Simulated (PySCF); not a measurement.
# C4H5B: the cost of one run

Method: levels as typed in each script, gas phase, geometry from GFN2-xTB; program: PySCF 2.14.0.

## (1) The starting structure

10 atoms, charge 0, spin multiplicity 1.

Bond lengths: B1–C2 1.576 Å, B1–C5 1.575 Å, B1–H6 1.165 Å, C2–C3 1.336 Å, C2–H7 1.078 Å, C3–C4 1.488 Å, C3–H8 1.079 Å, C4–C5 1.336 Å, C4–H9 1.079 Å, C5–H10 1.078 Å. Angles: C2–B1–C5 102.6°, C2–B1–H6 128.7°, C5–B1–H6 128.7°, B1–C2–C3 107.4°, B1–C2–H7 129.8°, C3–C2–H7 122.8°, C2–C3–C4 111.3°, C2–C3–H8 127.3°, C4–C3–H8 121.4°, C3–C4–C5 111.3°, C3–C4–H9 121.4°, C5–C4–H9 127.3°, B1–C5–C4 107.4°, B1–C5–H10 129.7°, C4–C5–H10 122.8°.

Coordinates:

```xyz
10
C4H5B
B     0.00333    1.33151    0.00000
C    -1.22878    0.34843    0.00000
C    -0.74571   -0.89763    0.00000
C     0.74181   -0.90055    0.00000
C     1.22977    0.34359    0.00000
H     0.00639    2.49649    0.00000
H    -2.28465    0.56613    0.00000
H    -1.31012   -1.81760    0.00000
H     1.30261   -1.82273    0.00000
H     2.28649    0.55714    0.00000
```

## (2) The π active space (def2-svpd)

File input.py:

```python
import numpy as np
from pyscf import gto, scf, dft, mcscf, mrpt
from pyscf.mcscf import avas

def solve(mol, dm0=None, hcore=None):
    mf = scf.ROHF(mol) if mol.spin else scf.RHF(mol)
    mf = mf.density_fit(auxbasis='def2-universal-jkfit')
    mf.conv_tol, mf.max_cycle = 1e-8, 80
    if hcore is not None:
        mf.get_hcore = lambda *args: hcore
    mf.kernel(dm0)
    if not mf.converged:
        mf = mf.newton().run(mf.mo_coeff, mf.mo_occ, max_cycle=30)
    assert mf.converged, 'SCF not converged'
    return mf

mol = gto.M(atom='''
B      0.00333     1.33151     0.00000
C     -1.22878     0.34843     0.00000
C     -0.74571    -0.89763     0.00000
C      0.74181    -0.90055     0.00000
C      1.22977     0.34359     0.00000
H      0.00639     2.49649     0.00000
H     -2.28465     0.56613     0.00000
H     -1.31012    -1.81760     0.00000
H      1.30261    -1.82273     0.00000
H      2.28649     0.55714     0.00000
''', basis='def2-svpd', charge=0, spin=0, verbose=4)
mf = solve(mol)
ncas, nel, orbs = avas.avas(mf, ['B 2pz', 'C 2pz'], threshold=0.5, openshell_option=3)
print('active space', nel, ncas)
assert 2 <= ncas <= 10, 'active space too large or empty'
mc = mcscf.CASSCF(mf, ncas, nel)
mc.natorb, mc.max_cycle_macro = True, 60
mc.fix_spin_(ss=mol.spin / 2 * (mol.spin / 2 + 1))
mc.kernel(orbs)
occ = mc.mo_occ[mc.ncore:mc.ncore + ncas]
print('natural occupations', occ.round(4))
e2 = mrpt.NEVPT(mc).kernel()
out = dict(c=mc.mo_coeff[:, mc.ncore:mc.ncore + ncas], occ=occ, e=mc.e_tot, e2=e2, ehf=mf.e_tot, ok=mc.converged, nel=nel, w0=abs(mc.ci).max() ** 2, dm=mc.make_rdm1())
# the other spin state at the same geometry
other = mol.copy().set(spin=2).build()
mo = scf.ROHF(other).density_fit(auxbasis='def2-universal-jkfit').run()
na = (nel + other.spin) // 2
m2 = mcscf.CASSCF(mo, ncas, (na, nel - na))
m2.natorb = True
m2.fix_spin_(ss=other.spin / 2 * (other.spin / 2 + 1))
m2.kernel(mc.mo_coeff)
e2o = mrpt.NEVPT(m2).kernel()
print('other state above this one / eV: CASSCF', (m2.e_tot - mc.e_tot) * 27.211386, 'NEVPT2', (m2.e_tot + e2o - mc.e_tot - e2) * 27.211386)
np.savez('result.npz', eo=m2.e_tot, e2o=e2o, oko=m2.converged, occo=m2.mo_occ[mc.ncore:mc.ncore + ncas], co=m2.mo_coeff[:, mc.ncore:mc.ncore + ncas], **out)
```

The run is started by

```
$ OMP_NUM_THREADS=1 python input.py
```

What time and memory should one allow on 1 thread of Intel Xeon 6975P-C (Granite Rapids), shared host?

About 58 s, with a peak of 0.34 GiB.
